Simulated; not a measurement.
# TeAs: a trial structure relaxed

Where does TeAs go from the start given, random cell with space group Ama2 (No. 40)?

Method: DFT PBE, scalar-relativistic, plane waves, PAW.

### 1 The system as given

It takes space group Ama2 (No. 40, orthorhombic). Conventional cell: a = 6.171 Å, b = 5.954 Å, c = 6.246 Å, α = 90.00°, β = 90.00°, γ = 90.00°. Te (site symmetry 2) has 4 As at 2.71 to 2.72 Å and 2 Te at 3.09 Å as nearest neighbours. As (site symmetry m) has 4 Te at 2.71 to 2.72 Å as nearest neighbours.

Coordinates:

```cif
data_structure
_symmetry_space_group_name_H-M 'P 1'
_symmetry_Int_Tables_number 1
_cell_length_a 6.1715
_cell_length_b 4.3143
_cell_length_c 4.3143
_cell_angle_alpha 87.260
_cell_angle_beta 90.000
_cell_angle_gamma 90.000
_cell_volume 114.74
loop_
_atom_site_label
_atom_site_type_symbol
_atom_site_fract_x
_atom_site_fract_y
_atom_site_fract_z
_atom_site_occupancy
Te1 Te 0.00000 0.77351 0.77351 1
Te2 Te 0.50000 0.77351 0.77351 1
As1 As 0.25000 0.26901 0.90872 1
As2 As 0.75000 0.90872 0.26901 1
```

### 2 Rough relaxation on the coarse mesh

File input.yaml:

```yaml
crystal:
  lattice:
    - [6.1714816287, 0.0, 0.0]
    - [0.0, 2.9768754225, 3.1227759106]
    - [0.0, -2.9768754225, 3.1227759106]
  atoms:
    - { symbol: Te, position: [0.0, 0.7735066139, 0.7735066139] }
    - { symbol: Te, position: [0.5, 0.7735066139, 0.7735066139] }
    - { symbol: As, position: [0.25, 0.2690073671, 0.9087153473] }
    - { symbol: As, position: [0.75, 0.9087153473, 0.2690073671] }
basis:
  ecutwfc: 420
kpoints:
  mp_grid: { grid: [4, 4, 4] }
hamiltonian:
  xc: pbe
scf:
  occupations: { method: gaussian, width: 0.1 }
  lower_state_search: "off"
output:
  forces: true
  stress: true
  eigenvalues: true
relax:
  adjacent_minimum: "off"
  f_tol: 0.04
  max_steps: 70
  cell: { stress_tol: 0.4 }
```

Launch:

```bash
> dft run input.yaml --threads 1 --pin off --max-ram 2560MiB --backend cpu --events-out ev --progress --plain --runs-dir out
```

Standard output:

```text
Warning: RAYON_NUM_THREADS=1 ignored (pool sized by the plan → 1); use --threads N
Engine: dft, x86_64-unknown-linux-gnu
Pseudopotentials: kind: paw
Pseudopotential: Te, paw, valence charge 16, recommended cutoff 420 eV (normal), Te.paw
Pseudopotential: As, paw, valence charge 15, recommended cutoff 420 eV (normal), As.paw
Functional definition: PBE
  parameter kappa = 0.804
  parameter beta = 0.06672455060314922
  exchange = pbe_x(kappa = kappa, mu = beta*pi^2/3)
  correlation = pbe_c(beta = beta)
Crystal: 4 atoms, lattice volume = 114.742 Å³
Basis set: ecut = 420 eV, 2251 PW (Γ), exchange–correlation on 90×60×60 points (8 copies of the dense FFT grid, shifted against one another)
Bands: 38, of which v1, the nominal top of the filled ones, is band 31 counted from 1 (30 counted from 0)
Symmetry: 4 space group operations
Space group: Ama2 (ITA 40), of the structure as read, at distance tolerance 4.9e-5 Å
k-points: 21 of 64 (time reversal used)
Non-local potential: Te, projectors of the file, l = 0: 2, l = 1: 2, l = 2: 2, l = 3: 2
Non-local potential: As, projectors of the file, l = 0: 2, l = 1: 2, l = 2: 3, l = 3: 1
PAW form: soft (Blöchl's): semilocal exchange-correlation on the pseudo side does not see the compensation charge
PAW one-centre angular grid: Te, 590 points (default); XC on 64 Gauss nodes
PAW one-centre angular grid: As, 590 points (default); XC on 64 Gauss nodes
Initial density: superposition of atomic densities (neutral atoms: chi_scale 0, normalization atom), corrected by the library's trained network
Initial wavefunctions: pseudopotential atomic-orbital guess
Functional: x = pbe(κ = 0.804, μ = 0.2195149727645171), c = pbe(β = 0.06672455060314922)
SCF iter   1: F=—  HF=-23669.576538 eV  |F-HF|=—  |Δ(HF+E_count)|=         —  Δρ=3.55e-3  dr2=3.30e-2  ethr=1.77e-3  ⟨swp⟩=7.5  Hψ=3509  notcnv=0
preconditioner: auto → LDOS  [metal: Δε(μ)=0.007 eV  Ē_g=9.377 eV  σ=0.100 eV  W_gap=0.04  n_scr=28 (ndim 8)  ℏωp=16.3 eV  f_vac=0.083  D(μ)=6.62/eV (n_scr^D=62)  β→1.0]
SCF iter   2: F=—  HF=-23669.572113 eV  |F-HF|=—  |Δ(HF+E_count)|=   4.43e-3  Δρ=2.22e-3  dr2=8.52e-3  ethr=5.32e-5  ⟨swp⟩=2.4  Hψ=1434  notcnv=0  defer=28
SCF iter   3: F=—  HF=-23669.571023 eV  |F-HF|=—  |Δ(HF+E_count)|=   1.09e-3  Δρ=1.24e-3  dr2=4.70e-3  ethr=1.37e-5  ⟨swp⟩=3.0  Hψ=1462  notcnv=0  defer=28
SCF iter   4: F=—  HF=-23669.569929 eV  |F-HF|=—  |Δ(HF+E_count)|=   1.09e-3  Δρ=4.38e-4  dr2=3.44e-4  ethr=7.58e-6  ⟨swp⟩=2.0  Hψ=937  notcnv=0  defer=28
SCF iter   5: F=—  HF=-23669.569879 eV  |F-HF|=—  |Δ(HF+E_count)|=   5.00e-5  Δρ=2.23e-4  dr2=7.54e-5  ethr=5.55e-7  ⟨swp⟩=2.0  Hψ=1416  notcnv=0  defer=28
SCF iter   6: F=—  HF=-23669.569856 eV  |F-HF|=—  |Δ(HF+E_count)|=   2.25e-5  Δρ=4.34e-5  dr2=2.78e-6  ethr=1.22e-7  ⟨swp⟩=2.0  Hψ=1417  notcnv=0  defer=28
SCF iter   7: F=—  HF=-23669.569858 eV  |F-HF|=—  |Δ(HF+E_count)|=   1.93e-6  Δρ=1.44e-5  dr2=3.41e-7  ethr=4.49e-9  ⟨swp⟩=2.0  Hψ=1421  notcnv=0  defer=28
SCF iter   8: F=-23669.569858 eV  HF=-23669.569858 eV  |F-HF|=1.22e-8  |Δ(HF+E_count)|=   1.02e-7  Δρ=4.34e-6  dr2=2.61e-8  ethr=1.61e-10  ⟨swp⟩=10.0  Hψ=3759  notcnv=0
SCF 1 converged in 8 iterations: F = -23669.569858 eV  dr2 = 2.61e-8
relax step   1: F+E_penalty+E_count = -23669.56985835 eV  Δ(F+E_penalty+E_count) = +0.000e0 eV  max|allowed force component| = 6.100e-1 eV/Å  Δτ_max = 0.0000 Å  P = +9.972 GPa  Ω = 114.742 Å³  (8 SCF iters, dr2 threshold 1.00e-7 eV, accepted)
Crystal: 4 atoms, lattice volume = 124.218 Å³
Basis set: ecut = 420 eV, 2413 PW (Γ), exchange–correlation on 90×60×60 points (8 copies of the dense FFT grid, shifted against one another)
Initial density: handed on by an earlier stage of this run
Initial wavefunctions: those handed on with the density
iter 1 solved again at ethr=4.51e-5 eV; its pass at ethr=3.10e-3 eV (dr2=2.79e-2 eV) is discarded
SCF iter   1: F=—  HF=-23670.161434 eV  |F-HF|=—  |Δ(HF+E_count)|=         —  Δρ=3.33e-3  dr2=2.84e-2  ethr=4.51e-5  ⟨swp⟩=2.0  Hψ=4365  notcnv=0
preconditioner: auto → LDOS  [metal: Δε(μ)=0.061 eV  Ē_g=8.965 eV  σ=0.100 eV  W_gap=0.32  n_scr=36 (ndim 8)  ℏωp=15.6 eV  f_vac=0.110  D(μ)=4.57/eV (n_scr^D=36)  β→1.0]
SCF iter   2: F=—  HF=-23670.156392 eV  |F-HF|=—  |Δ(HF+E_count)|=   5.04e-3  Δρ=1.49e-3  dr2=3.74e-3  ethr=4.51e-5  ⟨swp⟩=2.0  Hψ=994  notcnv=0
SCF iter   3: F=—  HF=-23670.156241 eV  |F-HF|=—  |Δ(HF+E_count)|=   1.51e-4  Δρ=8.23e-4  dr2=2.10e-3  ethr=6.03e-6  ⟨swp⟩=2.0  Hψ=1242  notcnv=0
SCF iter   4: F=—  HF=-23670.155593 eV  |F-HF|=—  |Δ(HF+E_count)|=   6.48e-4  Δρ=1.81e-4  dr2=4.75e-5  ethr=3.39e-6  ⟨swp⟩=2.0  Hψ=1242  notcnv=0
SCF iter   5: F=—  HF=-23670.155571 eV  |F-HF|=—  |Δ(HF+E_count)|=   2.19e-5  Δρ=5.64e-5  dr2=6.13e-6  ethr=7.66e-8  ⟨swp⟩=2.0  Hψ=1245  notcnv=0
SCF iter   6: F=—  HF=-23670.155570 eV  |F-HF|=—  |Δ(HF+E_count)|=   1.90e-6  Δρ=1.89e-5  dr2=4.97e-7  ethr=9.89e-9  ⟨swp⟩=2.0  Hψ=1247  notcnv=0
SCF iter   7: F=-23670.155570 eV  HF=-23670.155570 eV  |F-HF|=2.04e-8  |Δ(HF+E_count)|=   3.47e-7  Δρ=5.05e-6  dr2=3.09e-8  ethr=6.45e-10  ⟨swp⟩=7.0  Hψ=3594  notcnv=0
SCF 2 converged in 7 iterations: F = -23670.155570 eV  dr2 = 3.09e-8
relax step   2: F+E_penalty+E_count = -23670.15556987 eV  Δ(F+E_penalty+E_count) = -5.857e-1 eV  max|allowed force component| = 4.404e-1 eV/Å  Δτ_max = 0.0444 Å  P = +3.639 GPa  Ω = 124.218 Å³  energy of the carried Pulay correction = -1.474e-3 eV  (7 SCF iters, dr2 threshold 4.00e-7 eV, accepted)
Crystal: 4 atoms, lattice volume = 128.657 Å³
Basis set: ecut = 420 eV, 2531 PW (Γ), exchange–correlation on 90×60×60 points (8 copies of the dense FFT grid, shifted against one another)
iter 1 solved again at ethr=3.01e-5 eV; its pass at ethr=3.10e-3 eV (dr2=1.87e-2 eV) is discarded
SCF iter   1: F=—  HF=-23670.461942 eV  |F-HF|=—  |Δ(HF+E_count)|=         —  Δρ=2.83e-3  dr2=1.86e-2  ethr=3.01e-5  ⟨swp⟩=1.7  Hψ=4519  notcnv=0
preconditioner: auto → LDOS  [metal: Δε(μ)=0.048 eV  Ē_g=8.785 eV  σ=0.100 eV  W_gap=0.26  n_scr=36 (ndim 8)  ℏωp=15.4 eV  f_vac=0.100  D(μ)=2.81/eV (n_scr^D=16)  β→1.0]
SCF iter   2: F=—  HF=-23670.458662 eV  |F-HF|=—  |Δ(HF+E_count)|=   3.28e-3  Δρ=8.56e-4  dr2=1.19e-3  ethr=3.00e-5  ⟨swp⟩=2.0  Hψ=989  notcnv=0
SCF iter   3: F=—  HF=-23670.458535 eV  |F-HF|=—  |Δ(HF+E_count)|=   1.27e-4  Δρ=4.06e-4  dr2=4.76e-4  ethr=1.92e-6  ⟨swp⟩=2.0  Hψ=1244  notcnv=0
SCF iter   4: F=—  HF=-23670.458381 eV  |F-HF|=—  |Δ(HF+E_count)|=   1.54e-4  Δρ=1.36e-4  dr2=4.46e-5  ethr=7.67e-7  ⟨swp⟩=2.0  Hψ=1240  notcnv=0
SCF iter   5: F=—  HF=-23670.458350 eV  |F-HF|=—  |Δ(HF+E_count)|=   3.09e-5  Δρ=3.06e-5  dr2=2.47e-6  ethr=7.19e-8  ⟨swp⟩=2.3  Hψ=1033  notcnv=0
SCF iter   6: F=-23670.458349 eV  HF=-23670.458349 eV  |F-HF|=4.10e-8  |Δ(HF+E_count)|=   5.20e-7  Δρ=8.35e-6  dr2=1.16e-7  ethr=6.45e-10  ⟨swp⟩=7.4  Hψ=4037  notcnv=0
SCF 3 converged in 6 iterations: F = -23670.458349 eV  dr2 = 1.16e-7
relax step   3: F+E_penalty+E_count = -23670.45834928 eV  Δ(F+E_penalty+E_count) = -3.028e-1 eV  max|allowed force component| = 4.282e-1 eV/Å  Δτ_max = 0.0474 Å  P = +1.028 GPa  Ω = 128.657 Å³  energy of the carried Pulay correction = -2.125e-3 eV  (6 SCF iters, dr2 threshold 4.00e-7 eV, accepted)
[... from here on, the SCF cycles and remarks between the steps are left out ...]
relax step   4: F+E_penalty+E_count = -23670.74817975 eV  Δ(F+E_penalty+E_count) = -2.898e-1 eV  max|allowed force component| = 3.731e-1 eV/Å  Δτ_max = 0.0369 Å  P = +0.491 GPa  Ω = 129.020 Å³  energy of the carried Pulay correction = -2.177e-3 eV  (5 SCF iters, dr2 threshold 4.00e-7 eV, accepted)
relax step   5: F+E_penalty+E_count = -23670.94812449 eV  Δ(F+E_penalty+E_count) = -1.999e-1 eV  max|allowed force component| = 3.152e-1 eV/Å  Δτ_max = 0.0900 Å  P = -0.014 GPa  Ω = 127.985 Å³  energy of the carried Pulay correction = -2.028e-3 eV  (6 SCF iters, dr2 threshold 4.00e-7 eV, accepted)
relax step   6: F+E_penalty+E_count = -23671.05117059 eV  Δ(F+E_penalty+E_count) = -1.030e-1 eV  max|allowed force component| = 2.518e-1 eV/Å  Δτ_max = 0.2000 Å  P = -0.054 GPa  Ω = 125.637 Å³  energy of the carried Pulay correction = -1.685e-3 eV  (6 SCF iters, dr2 threshold 4.00e-7 eV, accepted)
relax step   7: F+E_penalty+E_count = -23671.12050654 eV  Δ(F+E_penalty+E_count) = -6.934e-2 eV  max|allowed force component| = 6.561e-2 eV/Å  Δτ_max = 0.1972 Å  P = +0.383 GPa  Ω = 124.909 Å³  energy of the carried Pulay correction = -1.577e-3 eV  (7 SCF iters, dr2 threshold 4.00e-7 eV, accepted)
relax step   8: F+E_penalty+E_count = -23671.16973890 eV  Δ(F+E_penalty+E_count) = -4.923e-2 eV  max|allowed force component| = 1.280e-1 eV/Å  Δτ_max = 0.1049 Å  P = +0.029 GPa  Ω = 128.641 Å³  energy of the carried Pulay correction = -2.123e-3 eV  (6 SCF iters, dr2 threshold 4.00e-7 eV, accepted)
relax step   9: F+E_penalty+E_count = -23671.18881515 eV  Δ(F+E_penalty+E_count) = -1.908e-2 eV  max|allowed force component| = 2.202e-1 eV/Å  Δτ_max = 0.0662 Å  P = +0.781 GPa  Ω = 133.441 Å³  energy of the carried Pulay correction = -2.801e-3 eV  (6 SCF iters, dr2 threshold 4.00e-7 eV, accepted)
relax step  10: F+E_penalty+E_count = -23671.26777882 eV  Δ(F+E_penalty+E_count) = -7.896e-2 eV  max|allowed force component| = 1.375e-1 eV/Å  Δτ_max = 0.1185 Å  P = -0.059 GPa  Ω = 134.057 Å³  energy of the carried Pulay correction = -2.886e-3 eV  (6 SCF iters, dr2 threshold 4.00e-7 eV, accepted)
relax step  11: F+E_penalty+E_count = -23671.29986662 eV  Δ(F+E_penalty+E_count) = -3.209e-2 eV  max|allowed force component| = 5.996e-2 eV/Å  Δτ_max = 0.0558 Å  P = -0.104 GPa  Ω = 131.878 Å³  energy of the carried Pulay correction = -2.583e-3 eV  (5 SCF iters, dr2 threshold 4.00e-7 eV, accepted)
relax step  12: F+E_penalty+E_count = -23671.37059880 eV  Δ(F+E_penalty+E_count) = -7.073e-2 eV  max|allowed force component| = 5.263e-2 eV/Å  Δτ_max = 0.0899 Å  P = -0.141 GPa  Ω = 127.965 Å³  energy of the carried Pulay correction = -2.025e-3 eV  (6 SCF iters, dr2 threshold 4.00e-7 eV, accepted)
relax step  13: F+E_penalty+E_count = -23671.41709985 eV  Δ(F+E_penalty+E_count) = -4.650e-2 eV  max|allowed force component| = 3.271e-2 eV/Å  Δτ_max = 0.0522 Å  P = +0.103 GPa  Ω = 123.656 Å³  energy of the carried Pulay correction = -1.390e-3 eV  (6 SCF iters, dr2 threshold 4.00e-7 eV, accepted)
relax step  14: F+E_penalty+E_count = -23671.43427396 eV  Δ(F+E_penalty+E_count) = -1.717e-2 eV  max|allowed force component| = 6.308e-3 eV/Å  Δτ_max = 0.0503 Å  P = -0.252 GPa  Ω = 121.290 Å³  energy of the carried Pulay correction = -1.031e-3 eV  (6 SCF iters, dr2 threshold 4.00e-7 eV, accepted)
relax step  15: F+E_penalty+E_count = -23671.43454542 eV  Δ(F+E_penalty+E_count) = -2.715e-4 eV  max|allowed force component| = 1.506e-2 eV/Å  Δτ_max = 0.0144 Å  P = +0.178 GPa  Ω = 119.971 Å³  energy of the carried Pulay correction = -8.280e-4 eV  (5 SCF iters, dr2 threshold 4.00e-7 eV, accepted)
relax step  16: F+E_penalty+E_count = -23671.46799948 eV  Δ(F+E_penalty+E_count) = -3.345e-2 eV  max|allowed force component| = 1.938e-2 eV/Å  Δτ_max = 0.0000 Å  P = +0.679 GPa  Ω = 119.971 Å³  stress off target by 1.23e0 GPa  SCF on the basis re-selected at this cell (its energy is not comparable with the rows above)  (6 SCF iters)
relax step  17: F+E_penalty+E_count = -23671.47706453 eV  Δ(F+E_penalty+E_count) = -9.065e-3 eV  max|allowed force component| = 4.926e-3 eV/Å  Δτ_max = 0.0165 Å  P = +0.173 GPa  Ω = 121.671 Å³  energy of the carried Pulay correction = -2.588e-4 eV  (5 SCF iters, dr2 threshold 4.00e-7 eV, accepted)
iter 1 solved again at ethr=1.54e-7 eV; its pass at ethr=3.10e-3 eV (dr2=9.56e-5 eV) is discarded
SCF iter   1: F=—  HF=-23671.476863 eV  |F-HF|=—  |Δ(HF+E_count)|=         —  Δρ=1.32e-4  dr2=5.19e-7  ethr=1.54e-7  ⟨swp⟩=3.0  Hψ=5179  notcnv=0
preconditioner: auto → LDOS  [insulator: Δε(μ)=0.176 eV  Ē_g=8.999 eV  σ=0.100 eV  W_gap=0.71  n_scr=30 (ndim 8)  ℏωp=15.8 eV  f_vac=0.070  D(μ)=0.83/eV (n_scr^D=2)  ε∞_Penn≈4.1  β→1.0]
SCF iter   2: F=—  HF=-23671.477313 eV  |F-HF|=—  |Δ(HF+E_count)|=   4.50e-4  Δρ=5.71e-6  dr2=6.84e-8  ethr=8.37e-10  ⟨swp⟩=2.1  Hψ=1452  notcnv=0
SCF iter   3: F=—  HF=-23671.477313 eV  |F-HF|=—  |Δ(HF+E_count)|=   1.69e-7  Δρ=3.98e-6  dr2=3.28e-8  ethr=1.10e-10  ⟨swp⟩=2.0  Hψ=1242  notcnv=0
SCF iter   4: F=-23671.477313 eV  HF=-23671.477313 eV  |F-HF|=7.48e-9  |Δ(HF+E_count)|=   1.22e-7  Δρ=1.02e-6  dr2=1.39e-9  ethr=4.13e-12  ⟨swp⟩=4.7  Hψ=3574  notcnv=0
SCF 18 converged in 4 iterations: F = -23671.477313 eV  dr2 = 1.39e-9
relax step  18: F+E_penalty+E_count = -23671.47731285 eV  Δ(F+E_penalty+E_count) = -2.483e-4 eV  max|allowed force component| = 4.945e-3 eV/Å  Δτ_max = 0.0000 Å  P = +0.171 GPa  Ω = 121.671 Å³  stress off target by 3.37e-1 GPa  SCF on the basis re-selected at this cell (its energy is not comparable with the rows above)  (4 SCF iters)
basis re-selected at this cell: Δ(F+E_penalty+E_count) = -2.483e-4 eV, ΔP = -0.002 GPa vs the last step (what re-selecting the basis moved, of the pressure what is left beyond the Pulay correction that the steps carried, after the strain that the cell walked since its last selection, with what the two solves' SCF thresholds leave and, on support functions, any second-order correction that the steps lacked; it is no measure of the basis error at this ecutwfc). This SCF's stress stands 3.37e-1 GPa from its target on what of the cell is left free (relax.cell.stress_tol is 4.00e-1 GPa) and its largest allowed force component is 4.94e-3 eV/Å (relax.f_tol is 4.00e-2 eV/Å): within both
SCF converged after 4 iterations
Free energy (F): -23671.477313 eV
Harris-Foulkes:  -23671.477313 eV  (|F-HF|=7.48e-9)
Internal energy: -23671.473159 eV  (E = F + TS)
E sigma→0 (E₀):  -23671.475236 eV
Entropy (-TS):   -0.004154 eV (-1.038 meV/atom)
Fermi energy:    8.195006 eV
--- Per-component energies (eV) ---
  E_band       = -1085.369552
  E_kinetic    = 562.985051
  E_local      = -6542.212718  (includes V_loc(G=0)·N_el)
  E_nonlocal   = -1962.612067
  E_hartree    = 3756.558479
  E_xc         = -405.195287
  E_vxc        = -364.083170  (∫ρ·V_xc dr)
  E_paw        = -12992.991335  (= ΣΔE_a)
  E_vpaw       = -292.565512  (= ΣTr[D̂ρ^β])
  E_aug_tail   = -0.000374  (compensation charges beyond the density's cutoff)
  E_ewald      = -6088.004910
  E_smearing   = -0.004154  (= −TS)
  E_closure    = 0.000000  (closes the sum)
  Σ components = -23671.477313   (vs F -23671.477313, Δ=0.00e0)
--- Forces (eV/Å), atoms counted from 1 ---
  atom   1  Te     0.00000000    -0.00000000     0.00494426
  atom   2  Te     0.00000000    -0.00000000     0.00494426
  atom   3  As    -0.00000000     0.00191355    -0.00494513
  atom   4  As    -0.00000000    -0.00191355    -0.00494513
  max |Σ_I F_I| component: 1.74e-6 eV/Å
--- Stress (GPa, compression-positive) ---
        0.336568      -0.000000       0.000000
       -0.000000      -0.022303      -0.000000
        0.000000      -0.000000       0.199271
  P = ⅓ Tr σ = 0.1712 GPa (1.712 kbar)
--- Band table (eV; the first three rows and the last of 21) ---
  k-point 0: bands = ["-29.2210", "-29.2209", "-29.2202", "-29.2097", "-29.1385", "-29.1356", "-29.1142", "-29.1142", "-29.1057", "-29.1049", "-27.7854", "-27.7818", "-27.7802", "-27.7799", "-27.7177", "-27.7174", "-27.6989", "-27.6983", "-27.6876", "-27.6855", "-5.7141", "-3.4930", "-2.9731", "0.6237", "5.1845", "5.3790", "5.8824", "5.9079", "6.5913", "7.2134", "7.5030", "8.0645", "8.8020", "9.2470", "9.8978", "12.3525", "12.8863", "13.5569"]
  k-point 1: bands = ["-29.2210", "-29.2210", "-29.2198", "-29.2094", "-29.1385", "-29.1357", "-29.1137", "-29.1137", "-29.1057", "-29.1048", "-27.7856", "-27.7818", "-27.7801", "-27.7801", "-27.7179", "-27.7173", "-27.6987", "-27.6983", "-27.6875", "-27.6856", "-5.4128", "-3.2646", "-2.7462", "-0.2160", "4.5413", "4.5528", "4.7752", "5.6754", "5.8362", "6.9545", "7.4975", "8.4731", "9.8484", "10.1050", "10.3461", "11.4115", "13.1269", "14.4810"]
  k-point 2: bands = ["-29.2211", "-29.2211", "-29.2195", "-29.2091", "-29.1385", "-29.1359", "-29.1132", "-29.1131", "-29.1057", "-29.1046", "-27.7858", "-27.7818", "-27.7803", "-27.7800", "-27.7180", "-27.7173", "-27.6985", "-27.6983", "-27.6874", "-27.6857", "-5.0251", "-2.9987", "-2.4812", "-1.0825", "3.4584", "3.5375", "4.8364", "5.1022", "6.0456", "6.7921", "7.3583", "9.6258", "9.8211", "9.9934", "10.1645", "10.5133", "13.6934", "16.3267"]
  k-point 20: bands = ["-29.2213", "-29.2213", "-29.2136", "-29.2136", "-29.1372", "-29.1372", "-29.1119", "-29.1119", "-29.1057", "-29.1057", "-27.7835", "-27.7835", "-27.7807", "-27.7807", "-27.7177", "-27.7177", "-27.6980", "-27.6980", "-27.6868", "-27.6868", "-3.8736", "-3.8736", "-1.8573", "-1.8573", "3.6422", "3.6422", "4.7972", "4.7972", "4.8391", "4.8391", "8.9371", "8.9371", "9.4134", "9.4134", "12.0916", "12.0916", "14.4685", "14.4685"]
--- Relaxed structure (16 steps of the walk, 16 accepted, 2 SCFs on fresh bases) ---
  F+E_penalty+E_count = -23671.47731285 eV   max|allowed force component| = 4.945e-3 eV/Å   (the final SCF, on the basis selected at the relaxed cell)
  cell:  # Å, volume = 121.6712 Å³
    - [7.416610879148696, 0.0, 0.0]
    - [0.0, 2.323921735371759, 3.5296429607605124]
    - [0.0, -2.323921735371759, 3.5296429607605124]
  atoms:
    - { symbol: Te, position: [-7.411645846352782e-35, 0.7992842653614975, 0.7992842653614975] }
    - { symbol: Te, position: [0.49999999999999994, 0.7992842653614975, 0.7992842653614975] }
    - { symbol: As, position: [0.24999999999999997, 0.0627119494646885, 1.0634554620123167] }
    - { symbol: As, position: [0.7499999999999999, 1.0634554620123167, 0.0627119494646885] }
```

Run time: 2.3 min. Hardware: 1 thread of Intel Xeon Platinum 8488C (Sapphire Rapids), shared host; peak memory 0.43 GiB.

The steps of the relaxation:

| step | E - E(step 1) (eV/cell) | largest force component (eV/Å) | pressure (GPa) | volume (Å³) |
| --- | --- | --- | --- | --- |
| 1 | 0.0000 | 0.6100 | 9.97 | 114.74 |
| 2 | -0.5857 | 0.4404 | 3.64 | 124.22 |
| 3 | -0.8885 | 0.4282 | 1.03 | 128.66 |
| 4 | -1.1783 | 0.3731 | 0.49 | 129.02 |
| 5 | -1.3783 | 0.3152 | -0.01 | 127.99 |
| 6 | -1.4813 | 0.2518 | -0.05 | 125.64 |
| 7 | -1.5506 | 0.0656 | 0.38 | 124.91 |
| 8 | -1.5999 | 0.1280 | 0.03 | 128.64 |
| 9 | -1.6190 | 0.2202 | 0.78 | 133.44 |
| 10 | -1.6979 | 0.1375 | -0.06 | 134.06 |
| 11 | -1.7300 | 0.0600 | -0.10 | 131.88 |
| 12 | -1.8007 | 0.0526 | -0.14 | 127.97 |
| 13 | -1.8472 | 0.0327 | 0.10 | 123.66 |
| 14 | -1.8644 | 0.0063 | -0.25 | 121.29 |
| 15 | -1.8647 | 0.0151 | 0.18 | 119.97 |
| 16 | -1.8981 | 0.0194 | 0.68 | 119.97 |
| 17 | -1.9072 | 0.0049 | 0.17 | 121.67 |
| 18 | -1.9075 | 0.0049 | 0.17 | 121.67 |

Step 1 is the start. Steps 16, 18 each repeat the geometry before them on a plane-wave basis chosen anew, so the energy can jump there without any move.

Lengths and angles in the start's conventional setting:

|  | before | after | change |
| --- | --- | --- | --- |
| a (Å) | 6.171 | 7.417 | +20.2 % |
| b (Å) | 5.954 | 4.648 | -21.9 % |
| c (Å) | 6.246 | 7.059 | +13.0 % |
| volume (Å³/atom) | 28.69 | 30.42 | +6.0 % |
| shortest distance (Å) | 2.709 | 2.628 | -3.0 % |
| space group (0.01 Å) | Ama2 | Amm2 | changed |

Forces and stress were held to the start's 4 operations: a distortion of lower symmetry was not tested.

[end of part 1 of 2]
